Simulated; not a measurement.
# A two-dimensional sheet of TaTeSe of the 1T type: a line through an energy map

How does the energy of a two-dimensional sheet of TaTeSe of the 1T type (3 atoms in the cell) vary with thickness: height of Se2 above Te3, all heights scaled alike, at lattice constant a of the sheet (both vectors scaled alike) = 3.691 Å?

Program: an electronic-structure code. Level of theory: DFT PBE+D3(BJ), scalar-relativistic, plane waves, PAW. These are calculated values, not measurements.

20 further runs of the same task are left out: 20 set aside as unsound or not needed.

## Step 1: The structure to begin with

It takes space group P3m1 (No. 156, trigonal). The conventional cell has a = 3.691 Å, b = 3.691 Å, c = 32.000 Å, α = 90.00°, β = 90.00°, γ = 120.00°. Around Ta (site symmetry 3m) lie 3 Se at 2.63 Å and 3 Te at 2.81 Å. Around Se (site symmetry 3m) lie 3 Ta at 2.63 Å. Te (site symmetry 3m) has 3 Ta at 2.81 Å as nearest neighbours.

Structure file:

```
CELL_PARAMETERS angstrom
3.69100 0.00000 0.00000
-1.84550 3.19650 0.00000
0.00000 0.00000 32.00000
ATOMIC_POSITIONS crystal
Ta 0.00000 0.00000 0.50300
Se 0.33333 0.66667 0.55122
Te 0.66667 0.33333 0.44562
```

This is the geometry of the first run shown, built on a cell relaxed beforehand with the same method.

## Step 2: The scan

Atoms count from 1 in the order of the input.

The lattice constant and the thickness of a sheet are varied, nothing relaxed.

- lattice constant a of the sheet (both vectors scaled alike): 7 values from 3.407 to 3.691 Å
- thickness: height of Se2 above Te3, all heights scaled alike: 7 values from 3.318 to 3.682 Å

Nothing else is relaxed. Points are written as (first, second).

## Step 3: Grid point (3.691 Å, 3.379 Å)

Along c the cell is not periodic, so the sheet has no images above or below.

Contents of input.yaml:

```yaml
crystal:
  lattice:
    - [3.691, 0.0, 0.0]
    - [-1.8455, 3.1964997654, 0.0]
    - [0.0, 0.0, 32.0]
  atoms:
    - { symbol: Ta, position: [0.0, 0.0, 0.5029985269] }
    - { symbol: Se, position: [0.3333333333, 0.6666666667, 0.551215459] }
    - { symbol: Te, position: [0.6666666667, 0.3333333333, 0.445621709] }
  periodic: [true, true, false]
basis:
  ecutwfc: 420
kpoints:
  mp_grid: { grid: [15, 15, 1] }
hamiltonian:
  xc: pbe
  dispersion: d3bj
scf:
  occupations: { method: gaussian, width: 0.1 }
output:
  forces: true
  stress: true
  eigenvalues: true
```

Run with:

```console
$ dft run input.yaml --threads 1 --pin off --max-ram 3072MiB --backend cpu --events-out ev --progress --plain --runs-dir out
```

Output (excerpt; [...] marks lines left out):

```text
Warning: RAYON_NUM_THREADS=1 ignored (pool sized by the plan → 1); use --threads N
[...]
Pseudopotentials: kind: paw
Pseudopotential: Ta, paw, valence charge 13, recommended cutoff 420 eV (normal), Ta.paw
Pseudopotential: Se, paw, valence charge 16, recommended cutoff 420 eV (normal), Se.paw
Pseudopotential: Te, paw, valence charge 16, recommended cutoff 420 eV (normal), Te.paw
Functional definition: PBE
[...]
Crystal: 3 atoms, lattice volume = 377.545 Å³
Basis set: ecut = 420 eV, 7391 PW (Γ), exchange–correlation on 50×50×432 points (8 copies of the dense FFT grid, shifted against one another)
Bands: 27, of which v1, the nominal top of the filled ones, is band 23 counted from 1 (22 counted from 0)
Symmetry: 6 space group operations
Space group: P3m1 (ITA 156), of the structure as read, at distance tolerance 7.2e-5 Å
k-points: 27 of 225 (time reversal used)
[...]
SCF iter   1: F=—  HF=-22383.822611 eV  |F-HF|=—  |Δ(HF+E_count)|=         —  Δρ=8.88e-4  dr2=1.40e-2  ethr=1.77e-3  ⟨swp⟩=12.1  Hψ=4738  notcnv=0
[...]
SCF iter   7: F=-22383.822771 eV  HF=-22383.822771 eV  |F-HF|=5.02e-8  |Δ(HF+E_count)|=   2.76e-7  Δρ=1.77e-6  dr2=1.72e-8  ethr=2.22e-10  ⟨swp⟩=13.1  Hψ=4128  notcnv=0
[...]
SCF converged after 7 iterations
Free energy (F): -22383.822771 eV
[...]
E sigma→0 (E₀):  -22383.814427 eV
Entropy (-TS):   -0.016688 eV (-5.563 meV/atom)
Fermi energy:    -4.492193 eV
[...]
--- Forces (eV/Å), atoms counted from 1 ---
  atom   1  Ta     0.00000000     0.00000000     0.20649105
  atom   2  Se    -0.00000000     0.00000000    -0.13499053
  atom   3  Te    -0.00000000    -0.00000000    -0.07150385
[...]
--- 2D stress c σ (N/m, compression-positive) ---
       -3.074931       0.000000       0.000000
        0.000000      -3.074931       0.000000
        0.000000       0.000000       0.000000
  P = ½ c Tr σ = -3.0749 N/m
--- Band table (eV; the first three rows and the last of 27) ---
[...]
```

Wall time 26 s (1 thread of Arm Neoverse V1, shared host); peak memory 0.61 GiB.

This gives work function 4.69 eV (top face), 4.29 eV (bottom face).

## Step 4: Variant: xc r2scan, hubbard.sites [{species: Ta, l: d, u_eff: 5.0}], hubbard.double_counting fll, ecutwfc left out

input.yaml, as its differences from that of step 3:

```diff
@@ -10,4 +10,2 @@
   periodic: [true, true, false]
-basis:
-  ecutwfc: 420
 kpoints:
@@ -15,4 +13,5 @@
 hamiltonian:
-  xc: pbe
+  xc: r2scan
   dispersion: d3bj
+  hubbard: { sites: [{ species: Ta, l: d, u_eff: 5.0 }], double_counting: fll }
 scf:
@@ -21,3 +20,3 @@
   forces: true
+  eigenvalues: true
   stress: true
-  eigenvalues: true
```

Run with:

```console
$ dft run input.yaml --threads 1 --pin off --max-ram 3072MiB --backend cpu --events-out ev --progress --plain --runs-dir out
```

Output (excerpt; [...] marks lines left out):

```text
Warning: the engine holds no damping parameters fitted to this dispersion correction and functional, so the run takes those fitted to r2scan beside the three-body term, which d3bj leaves out (hamiltonian.dispersion, under Limitations)
Warning: RAYON_NUM_THREADS=1 ignored (pool sized by the plan → 1); use --threads N
Ta: projections on atomic orbitals take those of the free atom [Kr 4d10 4f14] 5s2 5p6 5d3 6s2, of charge +0.00 (hamiltonian.pseudopotentials.projection_atoms); the dataset's partial waves leave at most 6.0e-5 of an orbital's norm unspanned inside its sphere
Se: projections on atomic orbitals take those of the free atom [Ar] 3d10 4s2 4p4, of charge +0.00 (hamiltonian.pseudopotentials.projection_atoms); the dataset's partial waves leave at most 2.3e-6 of an orbital's norm unspanned inside its sphere
[...]
k-points: 27 of 225 (time reversal used)
[...]
SCF iter   1: F=—  HF=-22413.849245 eV  |F-HF|=—  |Δ(HF+E_count)|=         —  Δρ=2.01e-2  dr2=2.70e0  dr2_τ=8.23e-2  ethr=3.10e-3  ⟨swp⟩=13.2  Hψ=4804  notcnv=0
[...]
SCF iter  13: F=-22413.652057 eV  HF=-22413.652057 eV  |F-HF|=2.32e-8  |Δ(HF+E_count)|=   4.88e-8  Δρ=3.24e-6  dr2=4.66e-8  dr2_τ=1.06e-9  ethr=2.22e-10  ⟨swp⟩=12.9  Hψ=4058  notcnv=0
[...]
SCF converged after 13 iterations
Free energy (F): -22413.652057 eV
[...]
E sigma→0 (E₀):  -22413.645915 eV
Entropy (-TS):   -0.012284 eV (-4.095 meV/atom)
Fermi energy:    -4.324042 eV
[...]
--- Forces (eV/Å), atoms counted from 1 ---
  atom   1  Ta     0.00000000     0.00000000     0.13876669
  atom   2  Se    -0.00000000     0.00000000    -0.24221564
  atom   3  Te     0.00000000    -0.00000000     0.10301852
[...]
--- 2D stress c σ (N/m, compression-positive) ---
       -0.283114       0.000000       0.000000
        0.000000      -0.283114       0.000000
        0.000000       0.000000       0.000000
  P = ½ c Tr σ = -0.2831 N/m
--- Band table (eV; the first three rows and the last of 27) ---
[...]
  the weakly bound empty levels are not read free of the cell's end (hubbard_term)
Occupation matrices written to <dir>
```

Wall time 91 s (1 thread of Arm Neoverse V1, shared host); peak memory 1.5 GiB.

```tsv
run	ending	energy change	gap (eV)	force (eV/Å)	cycles	time
step 3	converged	-	0.00	0.21	7	26 s
variant	converged	not comparable	0.00	0.24	13	91 s
```

Total energies don't compare across a change of functional; the largest force goes from 0.21 to 0.24 eV/Å. The Hubbard U and cutoff changed too. Cost: 13 SCF cycles against 7, 91 s against 26 s.

## Step 5: The run at (3.691 Å, 3.440 Å)

Contents of input.yaml:

```yaml
crystal:
  lattice:
    - [3.691, 0.0, 0.0]
    - [-1.8455, 3.1964997654, 0.0]
    - [0.0, 0.0, 32.0]
  atoms:
    - { symbol: Ta, position: [0.0, 0.0, 0.5030812071] }
    - { symbol: Se, position: [0.3333333333, 0.6666666667, 0.552168584] }
    - { symbol: Te, position: [0.6666666667, 0.3333333333, 0.444668584] }
  periodic: [true, true, false]
basis:
  ecutwfc: 420
kpoints:
  mp_grid: { grid: [15, 15, 1] }
hamiltonian:
  xc: pbe
  dispersion: d3bj
scf:
  occupations: { method: gaussian, width: 0.1 }
output:
  forces: true
  stress: true
  eigenvalues: true
  write_density: true
  write_potential: true
  elf: true
  volumetric_format: npy
```

Run with:

```console
$ dft run input.yaml --threads 1 --pin off --max-ram 3072MiB --backend cpu --events-out ev --progress --plain --runs-dir out
```

Output:

```text
Warning: RAYON_NUM_THREADS=1 ignored (pool sized by the plan → 1); use --threads N
Engine: dft, aarch64-unknown-linux-gnu
[... 5 set-up lines as earlier in the session ...]
  parameter kappa = 0.804
  parameter beta = 0.06672455060314922
  exchange = pbe_x(kappa = kappa, mu = beta*pi^2/3)
  correlation = pbe_c(beta = beta)
Crystal: 3 atoms, lattice volume = 377.545 Å³
Basis set: ecut = 420 eV, 7391 PW (Γ), exchange–correlation on 50×50×432 points (8 copies of the dense FFT grid, shifted against one another)
Bands: 27, of which v1, the nominal top of the filled ones, is band 23 counted from 1 (22 counted from 0)
[... 2 set-up lines as earlier in the session ...]
k-points: 27 of 225 (time reversal used)
Non-local potential: Ta, projectors of the file, l = 0: 3, l = 1: 2, l = 2: 2, l = 3: 1
Non-local potential: Se, projectors of the file, l = 0: 2, l = 1: 2, l = 2: 3, l = 3: 1
Non-local potential: Te, projectors of the file, l = 0: 2, l = 1: 2, l = 2: 2, l = 3: 2
PAW form: soft (Blöchl's): semilocal exchange-correlation on the pseudo side does not see the compensation charge
PAW one-centre angular grid: Ta, 590 points (default); XC on 64 Gauss nodes
PAW one-centre angular grid: Se, 590 points (default); XC on 64 Gauss nodes
PAW one-centre angular grid: Te, 590 points (default); XC on 64 Gauss nodes
Initial density: superposition of atomic densities (neutral atoms: chi_scale 0, normalization atom), corrected by the library's trained network
Initial wavefunctions: pseudopotential atomic-orbital guess
Functional: x = pbe(κ = 0.804, μ = 0.2195149727645171), c = pbe(β = 0.06672455060314922)
SCF iter   1: F=—  HF=-22383.810035 eV  |F-HF|=—  |Δ(HF+E_count)|=         —  Δρ=8.99e-4  dr2=1.71e-2  ethr=1.77e-3  ⟨swp⟩=12.2  Hψ=4726  notcnv=0
preconditioner: auto → LDOS  [metal: Δε(μ)=0.033 eV  Ē_g=7.354 eV  σ=0.100 eV  W_gap=0.18  n_scr=18 (ndim 8)  ℏωp=7.9 eV  f_vac=0.770  D(μ)=3.25/eV (n_scr^D=12)  β→1.0]
SCF iter   2: F=—  HF=-22383.810581 eV  |F-HF|=—  |Δ(HF+E_count)|=   5.46e-4  Δρ=3.36e-4  dr2=1.06e-3  ethr=3.79e-5  ⟨swp⟩=2.4  Hψ=1536  notcnv=0
SCF iter   3: F=—  HF=-22383.810488 eV  |F-HF|=—  |Δ(HF+E_count)|=   9.31e-5  Δρ=1.92e-4  dr2=5.08e-4  ethr=2.35e-6  ⟨swp⟩=3.0  Hψ=1414  notcnv=0
SCF iter   4: F=—  HF=-22383.810443 eV  |F-HF|=—  |Δ(HF+E_count)|=   4.53e-5  Δρ=5.73e-5  dr2=2.57e-5  ethr=1.13e-6  ⟨swp⟩=2.8  Hψ=1274  notcnv=0
SCF iter   5: F=—  HF=-22383.810503 eV  |F-HF|=—  |Δ(HF+E_count)|=   6.05e-5  Δρ=2.27e-5  dr2=3.18e-6  ethr=5.70e-8  ⟨swp⟩=3.1  Hψ=1402  notcnv=0
SCF iter   6: F=—  HF=-22383.810504 eV  |F-HF|=—  |Δ(HF+E_count)|=   1.06e-6  Δρ=6.16e-6  dr2=2.02e-7  ethr=7.06e-9  ⟨swp⟩=3.0  Hψ=1310  notcnv=0
SCF iter   7: F=-22383.810505 eV  HF=-22383.810505 eV  |F-HF|=5.73e-8  |Δ(HF+E_count)|=   2.92e-7  Δρ=1.77e-6  dr2=1.68e-8  ethr=2.22e-10  ⟨swp⟩=20.7  Hψ=7393  notcnv=0
SCF 1 converged in 7 iterations: F = -22383.810505 eV  dr2 = 1.68e-8
WARN: The input density's exchange-correlation potential varies sharply where the density is thin. Do not read a vacuum level from v_tot or v_xc, or from such a field of the output density. On a cell that repeats whose density bears no net charge and no dipole along the vacuum's axis use v_es (v_loc + v_h of the components); under efield.dipole_correction with no amplitude use v_es + v_field, which holds any external_charges[].barrier, or the levels of the report's work_function block, which leave it out; under a non-zero efield.amplitude the vacuum is tilted and has no level; on a cell that repeats and bears such a dipole with no correction it is tilted too, and efield.dipole_correction with no amplitude gives each side of its ramp a level where efield: is served; in a cell that repeats whose density bears a net charge (total_charge, or a fill off its count) it is curved and has none; of a slab under crystal.periodic whose density bears no net charge use v_es, which has a level on each side, short of where the two are joined; of another it falls or rises all the way out and has none; of a slab beside external_charges read slab_vacuum_level instead, which it has where they leave it neutral. The grid or the basis barely resolves most such structure, and the values can differ between equally converged runs; as a rule a tighter scf.convergence.dr2_threshold does not remove it. Where the density itself ripples (under the LDA too) a higher basis.ecutwfc lessens it. The files hold the spikes' plane waves up to the density's cutoff. Files: v_tot and the like, and their columns of v_z.tsv (output.write_potential); v_xc and the like, and their columns of v_comp_z.tsv (output.write_potential_components); where files of the output density stand in their place, no point of their own thin density is over the threshold below, and this is of outcome.potential() and, of a run that writes arrays (npy), the arrays of these names. Measured: with its Gaussian average of σ = 0.25 Å subtracted twice, the exchange-correlation potential is over 0.1 eV at 51 of the grid points where the equally averaged density (valence and model cores) is under 1e-3 e/Å³, and 0.140 eV at the most among them, at an averaged density of 7.2e-9 e/Å³. See output.write_potential in the manual, Limitations
SCF converged after 7 iterations
Free energy (F): -22383.810505 eV
Harris-Foulkes:  -22383.810505 eV  (|F-HF|=5.73e-8)
Internal energy: -22383.794190 eV  (E = F + TS)
E sigma→0 (E₀):  -22383.802348 eV
Entropy (-TS):   -0.016314 eV (-5.438 meV/atom)
Fermi energy:    -4.489731 eV
--- Per-component energies (eV) ---
  E_band       = -1488.664687
  E_kinetic    = 661.690315
  E_local      = -101126.031951  (includes V_loc(G=0)·N_el)
  E_nonlocal   = -892.028769
  E_hartree    = 50273.253725
  E_xc         = -445.641634
  E_vxc        = -404.589185  (∫ρ·V_xc dr)
  E_paw        = -14970.240314  (= ΣΔE_a)
  E_vpaw       = -274.203719  (= ΣTr[D̂ρ^β])
  E_aug_tail   = -0.000623  (compensation charges beyond the density's cutoff)
  E_ewald      = 44116.154689
  E_disp       = -0.949628  (pairwise vdW)
  E_smearing   = -0.016314  (= −TS)
  E_closure    = -0.000000  (closes the sum)
  Σ components = -22383.810505   (vs F -22383.810505, Δ=0.00e0)
--- Forces (eV/Å), atoms counted from 1 ---
  atom   1  Ta     0.00000000     0.00000000     0.13803889
  atom   2  Se    -0.00000000     0.00000000    -0.45122700
  atom   3  Te     0.00000000    -0.00000000     0.31318324
  max |Σ_I F_I| component: 4.86e-6 eV/Å
--- 2D stress c σ (N/m, compression-positive) ---
       -3.830594       0.000000       0.000000
        0.000000      -3.830594       0.000000
        0.000000       0.000000       0.000000
  P = ½ c Tr σ = -3.8306 N/m
--- Band table (eV; the first three rows and the last of 27) ---
  k-point 0: bands = ["-73.4136", "-52.3302", "-52.3302", "-52.3215", "-52.3215", "-52.3164", "-41.3869", "-41.3869", "-41.3445", "-41.3445", "-41.3246", "-39.8705", "-39.8705", "-39.7947", "-18.3556", "-16.6729", "-9.9840", "-7.4720", "-7.4720", "-6.7827", "-4.4519", "-4.4519", "-4.2730", "-4.2655", "-4.2655", "-1.1618", "-0.8024"]
  k-point 1: bands = ["-73.4135", "-52.3302", "-52.3302", "-52.3215", "-52.3215", "-52.3164", "-41.3870", "-41.3863", "-41.3449", "-41.3447", "-41.3244", "-39.8749", "-39.8714", "-39.7932", "-18.3169", "-16.6402", "-9.9206", "-7.7053", "-7.4535", "-6.5993", "-5.1053", "-4.8381", "-4.3870", "-3.8840", "-3.8229", "-1.1889", "-0.9699"]
  k-point 2: bands = ["-73.4131", "-52.3302", "-52.3301", "-52.3215", "-52.3215", "-52.3163", "-41.3873", "-41.3848", "-41.3458", "-41.3451", "-41.3237", "-39.8872", "-39.8740", "-39.7892", "-18.2070", "-16.5423", "-9.7378", "-8.1000", "-7.4104", "-6.4080", "-6.0255", "-5.2509", "-4.5083", "-3.5399", "-3.4931", "-1.6867", "-0.9630"]
  k-point 26: bands = ["-73.4104", "-52.3297", "-52.3297", "-52.3217", "-52.3214", "-52.3159", "-41.3844", "-41.3779", "-41.3524", "-41.3483", "-41.3194", "-39.9413", "-39.9359", "-39.7585", "-17.3490", "-15.2551", "-9.4400", "-9.0073", "-8.9373", "-7.7011", "-7.5929", "-7.3965", "-3.5388", "-3.3139", "-3.2851", "-1.4215", "-0.7529"]
```

Wall time 38 s (1 thread of Arm Neoverse V1, shared host); peak memory 0.61 GiB.

Read from this run: work function 4.70 eV (top face), 4.27 eV (bottom face).

Density in a lattice plane of the grid's cell (edges 3.69 and 32.00 Å, at 0.000 of the third edge), which holds Ta.

Ten even steps from '0' (0.00 e/Å³) to '9' (3.27 e/Å³):
```
000000
000000
000000
000000
000000
000000
000000
000000
000100
990009
001100
000000
000000
000000
000000
000000
000000
000000
000000
000000
```
Columns run along the first of these edges and rows up along the second, over one cell in 6 and 20 even steps from the bottom left corner. Atoms in the plane (fractional): Ta at (0.00, 0.50).

ELF in the same plane.

Ten even steps from '0' (0.00) to '9' (0.72):
```
000000
000000
000000
000000
000000
000000
000000
002520
149994
091419
258785
005850
000000
000000
000000
000000
000000
000000
000000
000000
```
Columns run along the first of these edges and rows up along the second, over one cell in 6 and 20 even steps from the bottom left corner. Atoms in the plane (fractional): Ta at (0.00, 0.50).

Both are smooth fields of the valence electrons: close to the nuclei they are not physical.

The highest ELF values outside the cores: 0.88 beside Se, off the lines to its neighbours, 0.9 Å from Se; 0.85 beside Te, off the lines to its neighbours, 1.4 Å from Te; 0.80 in the shell around Se, 0.8 Å from Se.

## Step 6: Point (3.691 Å, 3.500 Å)

Contents of input.yaml:

```yaml
crystal:
  lattice:
    - [3.691, 0.0, 0.0]
    - [-1.8455, 3.1964997654, 0.0]
    - [0.0, 0.0, 32.0]
  atoms:
    - { symbol: Ta, position: [0.0, 0.0, 0.5031625319] }
    - { symbol: Se, position: [0.3333333333, 0.6666666667, 0.553106084] }
    - { symbol: Te, position: [0.6666666667, 0.3333333333, 0.443731084] }
  periodic: [true, true, false]
basis:
  ecutwfc: 420
kpoints:
  mp_grid: { grid: [15, 15, 1] }
hamiltonian:
  xc: pbe
  dispersion: d3bj
scf:
  occupations: { method: gaussian, width: 0.1 }
output:
  forces: true
  stress: true
  eigenvalues: true
```

Run with:

```console
$ dft run input.yaml --threads 1 --pin off --max-ram 3072MiB --backend cpu --events-out ev --progress --plain --runs-dir out
```

Output (excerpt; [...] marks lines left out):

```text
Warning: RAYON_NUM_THREADS=1 ignored (pool sized by the plan → 1); use --threads N
[...]
[... 5 set-up lines as earlier in the session ...]
[...]
Crystal: 3 atoms, lattice volume = 377.545 Å³
Basis set: ecut = 420 eV, 7391 PW (Γ), exchange–correlation on 50×50×432 points (8 copies of the dense FFT grid, shifted against one another)
Bands: 27, of which v1, the nominal top of the filled ones, is band 23 counted from 1 (22 counted from 0)
[... 2 set-up lines as earlier in the session ...]
k-points: 27 of 225 (time reversal used)
[...]
SCF iter   1: F=—  HF=-22383.777156 eV  |F-HF|=—  |Δ(HF+E_count)|=         —  Δρ=9.31e-4  dr2=2.13e-2  ethr=1.77e-3  ⟨swp⟩=12.0  Hψ=4667  notcnv=0
[...]
SCF iter   7: F=-22383.777979 eV  HF=-22383.777979 eV  |F-HF|=5.95e-8  |Δ(HF+E_count)|=   3.21e-7  Δρ=1.78e-6  dr2=1.72e-8  ethr=2.22e-10  ⟨swp⟩=12.7  Hψ=4087  notcnv=0
[...]
SCF converged after 7 iterations
Free energy (F): -22383.777979 eV
[...]
E sigma→0 (E₀):  -22383.770021 eV
Entropy (-TS):   -0.015916 eV (-5.305 meV/atom)
Fermi energy:    -4.489512 eV
[...]
--- Forces (eV/Å), atoms counted from 1 ---
  atom   1  Ta     0.00000000     0.00000000     0.08189648
  atom   2  Se    -0.00000000     0.00000000    -0.74944234
  atom   3  Te     0.00000000    -0.00000000     0.66753480
[...]
--- 2D stress c σ (N/m, compression-positive) ---
       -4.509642       0.000000       0.000000
        0.000000      -4.509642       0.000000
        0.000000       0.000000       0.000000
  P = ½ c Tr σ = -4.5096 N/m
--- Band table (eV; the first three rows and the last of 27) ---
[...]
```

Wall time 25 s (1 thread of Arm Neoverse V1, shared host); peak memory 0.6 GiB.

This gives work function 4.72 eV (top face), 4.26 eV (bottom face).

(Continued in part 2 of 2.)
